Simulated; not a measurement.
# NaAuS2 (NaFeO2 type): one cell under locks on the spin (series 2), part 2 of 4

Aim: hold or release the moments of NaAuS2 (NaFeO2 type) in several ways at one fixed cell, and compare the energies. Cell and atoms stay fixed. This structure was made by substitution into a known type, so it needn't be the compound's stable form.

DFT LDA+U (U_eff = 6 eV on Au d, around-mean-field double counting), plane waves, PAW, no spin–orbit coupling unless a run says so. The steps go on from the part before.

### Step 3. Antiferromagnetic start, free

The input, input.yaml:

```yaml
crystal:
  lattice:
    - [1.9495875, 1.12559487, 7.07774657]
    - [-1.9495875, -1.12559486, 14.15549314]
    - [0.0, -4.50237946, 14.15549314]
  atoms:
    - { symbol: Na, position: [0.5, 0.5, 0.0] }
    - { symbol: Au, position: [0.0, 0.0, 0.0], spin: 2.0 }
    - { symbol: S, position: [0.2667, 0.2667, 0.0] }
    - { symbol: S, position: [0.7333, 0.7333, 0.0] }
    - { symbol: Na, position: [0.5, 0.5, 0.5] }
    - { symbol: Au, position: [0.0, 0.0, 0.5], spin: -2.0 }
    - { symbol: S, position: [0.2667, 0.2667, 0.5] }
    - { symbol: S, position: [0.7333, 0.7333, 0.5] }
basis:
  ecutwfc: 420
  ecutrho_ratio: 4
kpoints:
  mp_grid: { grid: [6, 6, 6] }
hamiltonian:
  xc: lda
  hubbard:
    sites:
      - { site: 1, l: d, u_eff: 6.0, starting_ns: [{ spin: up, occupation_matrix: s1up }, { spin: down, occupation_matrix: s1down }] }
      - { site: 5, l: d, u_eff: 6.0, starting_ns: [{ spin: up, occupation_matrix: s5up }, { spin: down, occupation_matrix: s5down }] }
    double_counting: amf
    occupation_matrices:
      s1up:
        matrix:
          - [0.97, 0.0, 0.0, 0.0, 0.0]
          - [0.0, 0.97, 0.0, 0.0, 0.0]
          - [0.0, 0.0, 0.97, 0.0, 0.0]
          - [0.0, 0.0, 0.0, 0.97, 0.0]
          - [0.0, 0.0, 0.0, 0.0, 0.97]
      s1down:
        matrix:
          - [0.96981, -0.00911, -0.00525, 0.00408, 0.00705]
          - [-0.00911, 0.36788, 0.01421, 0.00453, 0.45734]
          - [-0.00525, 0.01421, 0.35261, 0.45289, 0.00378]
          - [0.00408, 0.00453, 0.45289, 0.63741, -0.01414]
          - [0.00705, 0.45734, 0.00378, -0.01414, 0.62228]
      s5up:
        matrix:
          - [0.96981, -0.00911, -0.00525, 0.00408, 0.00705]
          - [-0.00911, 0.36788, 0.01421, 0.00453, 0.45734]
          - [-0.00525, 0.01421, 0.35261, 0.45289, 0.00378]
          - [0.00408, 0.00453, 0.45289, 0.63741, -0.01414]
          - [0.00705, 0.45734, 0.00378, -0.01414, 0.62228]
      s5down:
        matrix:
          - [0.97, 0.0, 0.0, 0.0, 0.0]
          - [0.0, 0.97, 0.0, 0.0, 0.0]
          - [0.0, 0.0, 0.97, 0.0, 0.0]
          - [0.0, 0.0, 0.0, 0.97, 0.0]
          - [0.0, 0.0, 0.0, 0.0, 0.97]
    ns_hold: { iters: 8 }
scf:
  occupations: { method: gaussian, width: 0.05 }
  lower_state_search: "off"
  max_iter: 150
output:
  forces: true
  stress: true
  eigenvalues: true
  populations: true
  hubbard: { sites: [{ site: 1, l: d }, { site: 5, l: d }] }
  write_density: true
  write_potential: true
  elf: true
  volumetric_format: npy
magnetization:
  spin_polarized: true
```

The typed matrices put 0.97 on the chosen orbitals and 0.02 on the others, and are held for 8 cycles.

Command:

```
$ dft run input.yaml --threads 4 --pin off --max-ram 6144MiB --backend cpu --events-out ev --progress --plain --runs-dir out
```

Log:

```text
Warning: crystal.symmetry: narrowed to the stabiliser of the occupation matrices — unitary ops 4 → 2, anti-unitary 4 → 2; lowered by the specified shells (site 1, l: d), (site 5, l: d); largest admitted image defect 4.4e-16, smallest excluded 9.0e-4 — at a rounding scale rather than a splitting's, so precision (not physics) most likely lowered the group: (i) a fixed point transcribed at too few decimals — re-emit the block at full precision (to 7 decimals or more, rounded to nearest) from a symmetrised source (a converged report's `n_mat` / `n_mat_spinor`) (of a frozen-density pass: in the run whose state it reads); (ii) an ideal-frame block (an integer orbital projector, an idealised texture) on a cell whose axes stand turned off the Cartesian frame, by the skew part of `crystal.lattice` components quoted to fewer than ~8 significant digits (a pasted vc-relax cell, a converted CIF) or by a rigid turn of the whole cell — no re-emission of the block helps: idealise the lattice (type its vectors, and each `position_ang` with them, on the ideal axes at full precision, or, with the positions in fractional coordinates, give it by lengths and angles where the standard orientation, in which the cell is then laid, is the block's frame; more digits alone cure only the first) (of a frozen-density pass: in the run whose state it reads); (iii) or the lowering is deliberate and this small, and then it is physics — the group the occupation matrices admit
Warning: RAYON_NUM_THREADS=4 ignored (pool sized by the plan → 4); use --threads N
Na: projections on atomic orbitals take those of the free atom [He] 2s2 2p6 3s1, of charge +0.00 (hamiltonian.pseudopotentials.projection_atoms); the dataset's partial waves leave at most 1.8e-8 of an orbital's norm unspanned inside its sphere
Au: projections on atomic orbitals take those of the free atom [Kr 4d10 4f14] 5s2 5p6 5d10 6s1, of charge +0.00 (hamiltonian.pseudopotentials.projection_atoms); the dataset's partial waves leave at most 9.9e-5 of an orbital's norm unspanned inside its sphere
S: projections on atomic orbitals take those of the free atom [Ne] 3s2 3p4, of charge +0.00 (hamiltonian.pseudopotentials.projection_atoms); the dataset's partial waves leave at most 1.6e-7 of an orbital's norm unspanned inside its sphere
Engine: dft, aarch64-unknown-linux-gnu
Pseudopotentials: kind: paw
Pseudopotential: Na, paw, valence charge 9, recommended cutoff 420 eV (normal), Na.paw
Pseudopotential: Au, paw, valence charge 19, recommended cutoff 420 eV (normal), Au.paw
Pseudopotential: S, paw, valence charge 6, recommended cutoff 420 eV (normal), S.paw
Functional definition: SPW92
  exchange = slater_x
  correlation = pw_c
Crystal: 8 atoms, lattice volume = 186.381 Å³
Basis set: ecut = 420 eV, 3635 PW (Γ)
Bands: 51, of which v1, the nominal top of the filled ones, is band 40 counted from 1 (39 counted from 0)
Symmetry: 2 space group operations
k-points: 112 of 216
Non-local potential: Na, projectors of the file, l = 0: 3, l = 1: 2, l = 2: 1
Non-local potential: Au, projectors of the file, l = 0: 3, l = 1: 2, l = 2: 2, l = 3: 1
Non-local potential: S, projectors of the file, l = 0: 2, l = 1: 2, l = 2: 2
PAW form: soft (Blöchl's): semilocal exchange-correlation on the pseudo side does not see the compensation charge
PAW frozen core: Na, regenerated for the run's functional, and the local potential with it (the file was generated under x = pbe(κ = 0.804, μ = 0.2195149727645171), c = pbe(β = 0.06672455060314922))
PAW frozen core: Au, regenerated for the run's functional, and the local potential with it (the file was generated under x = pbe(κ = 0.804, μ = 0.2195149727645171), c = pbe(β = 0.06672455060314922))
PAW frozen core: S, regenerated for the run's functional, and the local potential with it (the file was generated under x = pbe(κ = 0.804, μ = 0.2195149727645171), c = pbe(β = 0.06672455060314922))
PAW one-centre angular grid: Na, 110 points (default); XC on 64 Gauss nodes
PAW one-centre angular grid: Au, 590 points (default); XC on 64 Gauss nodes
PAW one-centre angular grid: S, 110 points (default); XC on 64 Gauss nodes
Initial density: superposition of atomic densities (chi_scale 0.1, normalization cell, long waves kept (reshape's long-wave potential 0.26 eV rms))
Starting moments: Σ|m| = 4 μB on 2 of 8 sites
Initial wavefunctions: pseudopotential atomic-orbital guess
Functional: x = slater, c = lda
SCF iter   1: F=—  HF=-32161.086895 eV  |F-HF|=—  |Δ(HF+E_count)|=         —  Δρ=7.94e-2 (↑7.94e-2 ↓7.94e-2)  dr2=1.16e2  dr2_m=1.55e0  M=0.000 μB ∫|m|=3.306 μB  β_m=0.30  ethr=3.10e-3  ⟨swp⟩=7.0  Hψ=21825  notcnv=0  defer=29
preconditioner: auto → Kerker (q_TF=auto, 2.370 Å⁻¹)  [metal: Δε(μ)=0.004 eV  Ē_g=8.091 eV  σ=0.050 eV  W_gap=0.05  n_scr=38 (ndim 8)  ℏωp=18.8 eV  f_vac=0.002  D(μ)=6.81/eV (n_scr^D=58)]
spin=Collinear: Kerker preconditioning applied to the charge; magnetization (m = ρ↑ − ρ↓) channel mixes plain (no charge-response kernel on spin).
SCF iter   2: F=—  HF=-32148.210689 eV  |F-HF|=—  |Δ(HF+E_count)|=    1.29e1  Δρ=4.27e-2 (↑4.27e-2 ↓4.27e-2)  dr2=4.08e1  dr2_m=6.37e-1  M=0.000 μB ∫|m|=3.638 μB  β_m=0.30  ethr=3.10e-3  ⟨swp⟩=3.2  Hψ=12417  notcnv=0  defer=507
preconditioner: auto → Resta (q_TF=auto, 2.370 Å⁻¹)  ε∞=6.0  [insulator: Δε(μ)=0.154 eV  Ē_g=8.424 eV  σ=0.050 eV  W_gap=0.79  n_scr=38 (ndim 8)  ℏωp=18.8 eV  f_vac=0.014  D(μ)=0.47/eV (n_scr^D=0)  ε∞_Penn≈6.0]
spin=Collinear: Resta preconditioning applied to the charge; magnetization (m = ρ↑ − ρ↓) channel mixes plain (no charge-response kernel on spin).
SCF iter   3: F=—  HF=-32141.317920 eV  |F-HF|=—  |Δ(HF+E_count)|=    6.89e0  Δρ=2.29e-2 (↑2.29e-2 ↓2.29e-2)  dr2=4.98e0  dr2_m=5.02e-1  M=0.000 μB ∫|m|=3.066 μB  β_m=0.30  ethr=3.10e-3  ⟨swp⟩=3.3  Hψ=12113  notcnv=0  defer=573
SCF iter   4: F=—  HF=-32140.030271 eV  |F-HF|=—  |Δ(HF+E_count)|=    1.29e0  Δρ=1.45e-2 (↑1.45e-2 ↓1.45e-2)  dr2=2.39e-1  dr2_m=3.14e-1  M=0.000 μB ∫|m|=3.082 μB  β_m=0.30  ethr=3.10e-3  ⟨swp⟩=3.2  Hψ=12291  notcnv=0  defer=573
SCF iter   5: F=—  HF=-32140.025001 eV  |F-HF|=—  |Δ(HF+E_count)|=   5.27e-3  Δρ=1.02e-2 (↑1.02e-2 ↓1.02e-2)  dr2=1.22e-1  dr2_m=1.55e-1  M=0.000 μB ∫|m|=3.124 μB  β_m=0.30  ethr=2.99e-4  ⟨swp⟩=2.0  Hψ=5536  notcnv=0  defer=573
SCF iter   6: F=—  HF=-32139.992138 eV  |F-HF|=—  |Δ(HF+E_count)|=   3.29e-2  Δρ=6.96e-3 (↑6.96e-3 ↓6.96e-3)  dr2=8.32e-3  dr2_m=8.04e-2  M=0.000 μB ∫|m|=3.149 μB  β_m=0.30  ethr=1.52e-4  ⟨swp⟩=2.6  Hψ=8612  notcnv=0  defer=573
SCF iter   7: F=—  HF=-32140.005184 eV  |F-HF|=—  |Δ(HF+E_count)|=   1.30e-2  Δρ=5.09e-3 (↑5.09e-3 ↓5.09e-3)  dr2=3.19e-3  dr2_m=4.36e-2  M=0.000 μB ∫|m|=3.154 μB  β_m=0.30  ethr=1.04e-5  ⟨swp⟩=2.0  Hψ=8522  notcnv=0  defer=573
Mixer restart at iter 7: flushing history
spin-set hold released at iteration 7 (site moments contracting): the magnetisation degrees of freedom join the quasi-Newton model from the next iteration; the mixer history was flushed
SCF iter   8: F=—  HF=-32140.012876 eV  |F-HF|=—  |Δ(HF+E_count)|=   7.69e-3  Δρ=3.69e-3 (↑3.69e-3 ↓3.69e-3)  dr2=1.94e-3  dr2_m=2.28e-2  M=0.000 μB ∫|m|=3.163 μB  β_m=0.65  ethr=3.98e-6  ⟨swp⟩=2.3  Hψ=6617  notcnv=0  defer=573
SCF iter   9: F=—  HF=-32140.022098 eV  |F-HF|=—  |Δ(HF+E_count)|=   9.22e-3  Δρ=1.62e-4 (↑1.62e-4 ↓1.62e-4)  dr2=1.28e-4  dr2_m=2.73e-5  M=0.000 μB ∫|m|=3.188 μB  β_m=0.65  ethr=2.42e-6  ⟨swp⟩=2.1  Hψ=9757  notcnv=0  defer=573
[... 12 lines left out ...]
SCF iter  21: F=—  HF=-32142.625586 eV  |F-HF|=—  |Δ(HF+E_count)|=   2.51e-3  Δρ=5.67e-4 (↑5.67e-4 ↓5.67e-4)  dr2=1.30e-3  dr2_m=9.04e-5  M=0.000 μB ∫|m|=1.350 μB  β_m=1.00  ethr=1.59e-7  ⟨swp⟩=3.0  Hψ=12496  notcnv=0  defer=482
SCF iter  22: F=—  HF=-32142.625465 eV  |F-HF|=—  |Δ(HF+E_count)|=   1.21e-4  Δρ=3.28e-4 (↑3.28e-4 ↓3.28e-4)  dr2=5.71e-4  dr2_m=7.11e-5  M=0.000 μB ∫|m|=1.285 μB  β_m=0.94  ethr=1.59e-7  ⟨swp⟩=2.3  Hψ=9985  notcnv=0  defer=474
SCF iter  23: F=—  HF=-32142.626107 eV  |F-HF|=—  |Δ(HF+E_count)|=   6.43e-4  Δρ=1.17e-4 (↑1.17e-4 ↓1.17e-4)  dr2=5.74e-5  dr2_m=7.97e-6  M=0.000 μB ∫|m|=1.349 μB  β_m=0.87  ethr=1.59e-7  ⟨swp⟩=2.0  Hψ=9752  notcnv=0  defer=474
SCF iter  24: F=—  HF=-32142.626233 eV  |F-HF|=—  |Δ(HF+E_count)|=   1.26e-4  Δρ=2.25e-4 (↑2.25e-4 ↓2.25e-4)  dr2=2.91e-4  dr2_m=4.56e-5  M=0.000 μB ∫|m|=1.449 μB  β_m=0.95  ethr=7.17e-8  ⟨swp⟩=3.0  Hψ=11870  notcnv=0  defer=470  recentre
SCF iter  25: F=—  HF=-32142.626384 eV  |F-HF|=—  |Δ(HF+E_count)|=   1.51e-4  Δρ=3.71e-5 (↑3.71e-5 ↓3.71e-5)  dr2=4.18e-6  dr2_m=4.07e-7  M=0.000 μB ∫|m|=1.390 μB  β_m=0.81  ethr=7.17e-8  ⟨swp⟩=2.1  Hψ=10088  notcnv=0  defer=458
SCF iter  26: F=—  HF=-32142.626387 eV  |F-HF|=—  |Δ(HF+E_count)|=   3.18e-6  Δρ=1.31e-5 (↑1.31e-5 ↓1.31e-5)  dr2=3.59e-7  dr2_m=2.03e-7  M=0.000 μB ∫|m|=1.399 μB  β_m=0.90  ethr=5.22e-9  ⟨swp⟩=2.0  Hψ=9920  notcnv=0  defer=454
SCF iter  27: F=—  HF=-32142.626388 eV  |F-HF|=—  |Δ(HF+E_count)|=   3.59e-7  Δρ=1.08e-5 (↑1.08e-5 ↓1.08e-5)  dr2=4.71e-7  dr2_m=1.12e-7  M=0.000 μB ∫|m|=1.396 μB  β_m=0.95  ethr=4.48e-10  ⟨swp⟩=2.1  Hψ=9750  notcnv=0  defer=454
iter 28 did not close the SCF: its close was put off for a magnetic moment that had not settled (scf_convergence_deferred on its scf_iter line)
SCF iter  28: F=-32142.626388 eV  HF=-32142.626388 eV  |F-HF|=1.43e-8  |Δ(HF+E_count)|=   1.05e-7  Δρ=1.81e-6 (↑1.81e-6 ↓1.81e-6)  dr2=2.15e-8  dr2_m=2.42e-9  M=0.000 μB ∫|m|=1.397 μB  β_m=0.97  ethr=1.25e-10  ⟨swp⟩=16.0  Hψ=42219  notcnv=0
SCF iter  29: F=-32142.626388 eV  HF=-32142.626388 eV  |F-HF|=4.40e-10  |Δ(HF+E_count)|=  8.11e-10  Δρ=2.82e-7 (↑2.82e-7 ↓2.82e-7)  dr2=6.93e-10  dr2_m=1.46e-11  M=0.000 μB ∫|m|=1.397 μB  ethr=2.68e-11  ⟨swp⟩=5.0  Hψ=29448  notcnv=0
WARN: hamiltonian.hubbard: on 2 of 4 specified blocks the occupation matrix of this SCF's result fails the test of the specified filling. At site 1 ↓ (sites count from 0 in the list of atoms of the cell that this SCF solves) the least filled combination of the orbitals specified full has occupation 0.994, and the fullest combination of the orbitals specified empty has occupation 0.932; the filling counts as kept where the first is at least 0.75 and exceeds the second by more than 0.25. The same holds at site 5 ↑. The state of this SCF's result may not hold the specified filling, though these bounds can also misjudge a state that does. This warning does not say which state is lower in energy, or whether the specified filling is a self-consistent state at all; see hamiltonian.hubbard.sites[].starting_ns, Limitations, and scf.initial_density.shell_occupations in the input reference
SCF 1 converged in 29 iterations: F = -32142.626388 eV  dr2 = 6.93e-10
SCF converged after 29 iterations
Magnetization: 0.0000 μB (40.0000 up, 40.0000 down)
Absolute magnetization: 1.4020 μB (∫|ρ↑−ρ↓|, with the PAW one-centre terms)
Spin contamination: 0.7355 ħ² per cell (⟨S²⟩ above its minimum at these occupations)
Per-site moments (μB) at R_I (Å): [(0.004753951295223066, 1.2767102289592942), (0.09802346401026546, 1.0967871425415123), (-0.14987113215104977, 1.0967871425415125), (-0.14987113215104966, 1.0967871425415125), (-0.004753951295223072, 1.2767102289592946), (-0.09802346401026543, 1.0967871425415125), (0.1498711321510498, 1.0967871425415125), (0.1498711321510497, 1.0967871425415123)]
Free energy (F): -32142.626388 eV
Harris-Foulkes:  -32142.626388 eV  (|F-HF|=4.40e-10)
Internal energy: -32142.617998 eV  (E = F + TS)
E sigma→0 (E₀):  -32142.622193 eV
Entropy (-TS):   -0.008390 eV (-1.049 meV/atom)
Fermi energy:    6.149916 eV
--- Per-component energies (eV) ---
  E_band       = -1345.795647
  E_kinetic    = 1857.616679
  E_local      = -9796.463442  (includes V_loc(G=0)·N_el)
  E_nonlocal   = 513.307551
  E_hartree    = 3950.972965
  E_xc         = -904.914097
  E_vxc        = -987.483309  (∫ρ·V_xc dr)
  E_hubbard    = -0.489444  (on-site DFT+U / exact-exchange correction)
  E_vhub       = -0.978883  (the Hubbard potential's part of the band-sum identity)
  E_paw        = -21608.872464  (= ΣΔE_a)
  E_vpaw       = -833.744830  (= ΣTr[D̂ρ^β])
  E_aug_tail   = 0.002482  (compensation charges beyond the density's cutoff)
  E_ewald      = -6155.718235
  E_core_change = 1.940006  (= ΣΔE_core)
  E_smearing   = -0.008390  (= −TS)
  E_closure    = -0.000000  (closes the sum)
  Σ components = -32142.626388   (vs F -32142.626388, Δ=0.00e0)
DFT+U double counting: amf (around mean field; hamiltonian.hubbard.double_counting)
--- Specified on-site occupations, and those of the state reported ---
  electrons in the specified blocks: 15.6000 specified, 18.7393 found
  site 5 (l=d) ↑: largest change of an orbital's occupation 0.9123; electrons 2.9500 specified, 4.6368 found; spectral distance 1.1513
  site 1 (l=d) ↓: largest change of an orbital's occupation 0.9123; electrons 2.9500 specified, 4.6368 found; spectral distance 1.1513
  site 1 (l=d) ↑: largest change of an orbital's occupation 0.1606; electrons 4.8500 specified, 4.7329 found; spectral distance 0.1678
  site 5 (l=d) ↓: largest change of an orbital's occupation 0.1606; electrons 4.8500 specified, 4.7329 found; spectral distance 0.1678
--- Forces (eV/Å), atoms counted from 1 ---
  atom   1  Na     0.00000000     0.00000000     0.00000000
  atom   2  Au     0.00000000     0.00000000     0.00000000
  atom   3  S     -0.11662946    -0.06733555     0.89033282
  atom   4  S      0.11662946     0.06733555    -0.89033282
  atom   5  Na     0.00000000     0.00000000     0.00000000
  atom   6  Au     0.00000000     0.00000000     0.00000000
  atom   7  S     -0.11662946    -0.06733555     0.89033282
  atom   8  S      0.11662946     0.06733555    -0.89033282
  max |Σ_I F_I| component: 0.00e0 eV/Å
--- Stress (GPa, compression-positive) ---
       -9.556752       0.395303       0.513547
        0.395303     -10.013210       0.296494
        0.513547       0.296494     -10.447253
  P = ⅓ Tr σ = -10.0057 GPa (-100.057 kbar)
--- Band table (eV; the first three rows and the last of 224) ---
  k-point 0 ↑: bands = ["-99.8760", "-99.8202", "-51.2251", "-51.2161", "-51.1076", "-51.0910", "-51.0716", "-51.0234", "-45.1504", "-45.1488", "-17.6700", "-17.6577", "-17.6524", "-17.6516", "-17.6368", "-17.6328", "-6.9252", "-5.9395", "-5.9124", "-5.7688", "0.1806", "0.4522", "0.7721", "0.9481", "1.4196", "1.5448", "1.8340", "1.9405", "2.2318", "2.3581", "2.3975", "2.5945", "2.8641", "3.8728", "3.9135", "4.7904", "5.0339", "5.0490", "6.3214", "6.4182", "6.7276", "6.8856", "7.3411", "8.0733", "9.8198", "10.2059", "11.6477", "11.6960", "12.3109", "13.0014", "13.0091"]
[... 3 lines left out ...]
Occupation matrices written to <dir>
--- Löwdin populations: 8 sites ---
  site symbol       q [e]    m [muB]
     0     Na      8.4013     0.0042
     1     Au     18.1952     0.0944
     2      S      6.5931    -0.2195
     3      S      6.5931    -0.2195
     4     Na      8.4013    -0.0042
     5     Au     18.1952    -0.0944
     6      S      6.5931     0.2195
     7      S      6.5931     0.2195
  spilling = 0.005433 (of n_electrons = 80.000000)
--- Occupation matrices: 2 shells (run DFT+U table (all-electron-ortho-atomic); ε = 4.72e-4) ---
  Au1 d_5D: site group D3d (-3m); on the run's cell C2h (2/m)
  Au1 d_5D up     Tr n = 4.7329  λ = 0.809 0.943 0.993 0.993 0.994  [xz 0.48 (Eg 1.00) Eg(1.00)/Ag(1.00) | yz 0.48 (Eg 1.00) Eg(1.00)/Bg(1.00) | 2× x2-y2 0.32 (T2g 1.00) Eg(1.00)/Ag(0.50) | z2 1.00 (T2g 1.00) A1g(1.00)/Ag(1.00)]
  Au1 d_5D dn     Tr n = 4.6368  λ = 0.721 0.932 0.994 0.994 0.996  [yz 0.48 (Eg 1.00) Eg(1.00)/Bg(1.00) | xz 0.48 (Eg 1.00) Eg(1.00)/Ag(1.00) | 2× x2-y2 0.32 (T2g 1.00) Eg(1.00)/Ag(0.50) | z2 1.00 (T2g 1.00) A1g(1.00)/Ag(1.00)]
  specified occupation → Au1 d_5D up: matrix, ‖Δ‖_F = 0.1678, Tr Δ = +0.1171, displaced = 0.1291, d_λ = 0.1678; orbital distance = 0.0000
  specified occupation → Au1 d_5D dn: matrix, ‖Δ‖_F = 1.1514, Tr Δ = -1.6868, displaced = 0.8434, d_λ = 1.1513; orbital distance = 0.0377
  Au5 d_5D: site group D3d (-3m); on the run's cell C2h (2/m)
  Au5 d_5D up     Tr n = 4.6368  λ = 0.721 0.932 0.994 0.994 0.996  [yz 0.48 (Eg 1.00) Eg(1.00)/Bg(1.00) | xz 0.48 (Eg 1.00) Eg(1.00)/Ag(1.00) | 2× x2-y2 0.32 (T2g 1.00) Eg(1.00)/Ag(0.50) | z2 1.00 (T2g 1.00) A1g(1.00)/Ag(1.00)]
  Au5 d_5D dn     Tr n = 4.7329  λ = 0.809 0.943 0.993 0.993 0.994  [xz 0.48 (Eg 1.00) Eg(1.00)/Ag(1.00) | yz 0.48 (Eg 1.00) Eg(1.00)/Bg(1.00) | 2× x2-y2 0.32 (T2g 1.00) Eg(1.00)/Ag(0.50) | z2 1.00 (T2g 1.00) A1g(1.00)/Ag(1.00)]
  specified occupation → Au5 d_5D up: matrix, ‖Δ‖_F = 1.1514, Tr Δ = -1.6868, displaced = 0.8434, d_λ = 1.1513; orbital distance = 0.0377
  specified occupation → Au5 d_5D dn: matrix, ‖Δ‖_F = 0.1678, Tr Δ = +0.1171, displaced = 0.1291, d_λ = 0.1678; orbital distance = 0.0000
  Tr n, λ and their labels are of the run-group-symmetrised matrices; stabiliser: 8 of 16 elements of G0×{1,Θ} (closed), max defect 6.8e-7 at τ = 1.0e-4
```

Wall time 1.9 min (4 threads of Arm Neoverse N1, shared host); peak memory 2.1 GiB.

Result: no gap, pressure -10.0 GPa, moments in spheres Au 0.10, -0.10; S -0.15, 0.15 μB, largest force component 0.89 eV/Å, 2 symmetry operations imposed. The program reports that the typed filling wasn't kept.

How the shells are filled (orbitals counted by the eigenvalues of the occupation matrices):

```csv
shell,channel,electrons,over 0.8,0.2 to 0.8,under 0.2
Au 5d (atom 2),up,4.73,5,0,0
Au 5d (atom 2),down,4.64,4,1,0
Au 5d (atom 6),up,4.64,4,1,0
Au 5d (atom 6),down,4.73,5,0,0
```

Spin moments on the atoms, as numbers (put along z; the direction is arbitrary without spin–orbit coupling):

```csv
atom,x (μB),y (μB),z (μB)
Na1,0.00,0.00,0.00
Au2,0.00,0.00,0.10
S3,0.00,0.00,-0.15
S4,0.00,0.00,-0.15
Na5,0.00,0.00,0.00
Au6,0.00,0.00,-0.10
S7,0.00,0.00,0.15
S8,0.00,0.00,0.15
```

Density in a lattice plane of the grid's cell (edges 7.43 and 14.33 Å, at 0.000 of the third edge), which holds Na and Au and S.

Ten even steps from '0' (0.02 e/Å³) to '9' (20.67 e/Å³):
```
151000000000
002000000000
000000000000
000000000000
000000000000
000000000000
000000000000
000000000000
000005000000
000001910000
000000050000
000000000000
000000000000
000000000000
000000000000
000000000000
000000000000
000000000020
100000000015
720000000002
```
Columns run along the first of these edges and rows up along the second, over one cell in 12 and 20 even steps from the bottom left corner. Atoms in the plane (fractional): Na at (0.50, 0.50), Au at (0.00, 0.00), S at (0.27, 0.27), S at (0.73, 0.73).

ELF in the same plane.

Values, 12 rows by 6 columns:
```
0.28 0.58 0.38 0.72 0.08 0.03
0.03 0.19 0.28 0.87 0.88 0.14
0.07 0.04 0.09 0.18 0.23 0.90
0.82 0.02 0.02 0.03 0.30 0.53
0.78 0.29 0.63 0.01 0.02 0.17
0.07 0.25 0.02 0.15 0.02 0.25
0.78 0.17 0.02 0.01 0.63 0.29
0.82 0.53 0.30 0.03 0.02 0.02
0.07 0.90 0.23 0.18 0.09 0.04
0.03 0.14 0.88 0.87 0.28 0.19
0.28 0.03 0.08 0.72 0.38 0.58
0.79 0.25 0.19 0.04 0.19 0.25
```
Columns run along the first of these edges and rows up along the second, over one cell in 6 and 12 even steps from the bottom left corner. Atoms in the plane (fractional): Na at (0.50, 0.50), Au at (0.00, 0.00), S at (0.27, 0.27), S at (0.73, 0.73).

Both are smooth fields of the valence electrons: close to the nuclei they are not physical.

Spin density (up less down) in a lattice plane of the grid's cell (edges 7.43 and 14.33 Å, at 0.000 of the third edge), which holds Na and Au and S.

Values in e/Å³, 12 rows by 6 columns:
```
 0.00 -0.08  0.00 -0.01  0.00  0.00
 0.00  0.00  0.00 -0.02 -0.02  0.00
 0.00  0.00  0.00  0.00 -0.03 -0.02
-0.01  0.00  0.00  0.00 -0.01 -0.07
-0.03 -0.01  0.00  0.00  0.00  0.00
 0.00  0.00  0.00  0.00  0.00  0.00
-0.03  0.00  0.00  0.00  0.00 -0.01
-0.01 -0.07 -0.01  0.00  0.00  0.00
 0.00 -0.02 -0.03  0.00  0.00  0.00
 0.00  0.00 -0.02 -0.02  0.00  0.00
 0.00  0.00  0.00 -0.01  0.00 -0.08
 0.06  0.00  0.00  0.00  0.00  0.00
```
Columns run along the first of these edges and rows up along the second, over one cell in 6 and 12 even steps from the bottom left corner. Atoms in the plane (fractional): Na at (0.50, 0.50), Au at (0.00, 0.00), S at (0.27, 0.27), S at (0.73, 0.73).

Maxima of ELF outside the ion cores: 0.91 beside S, off the lines to its neighbours, 0.9 Å from S; 0.90 in the shell around S, 0.9 Å from S.

(Part 2 of 4 ends here.)
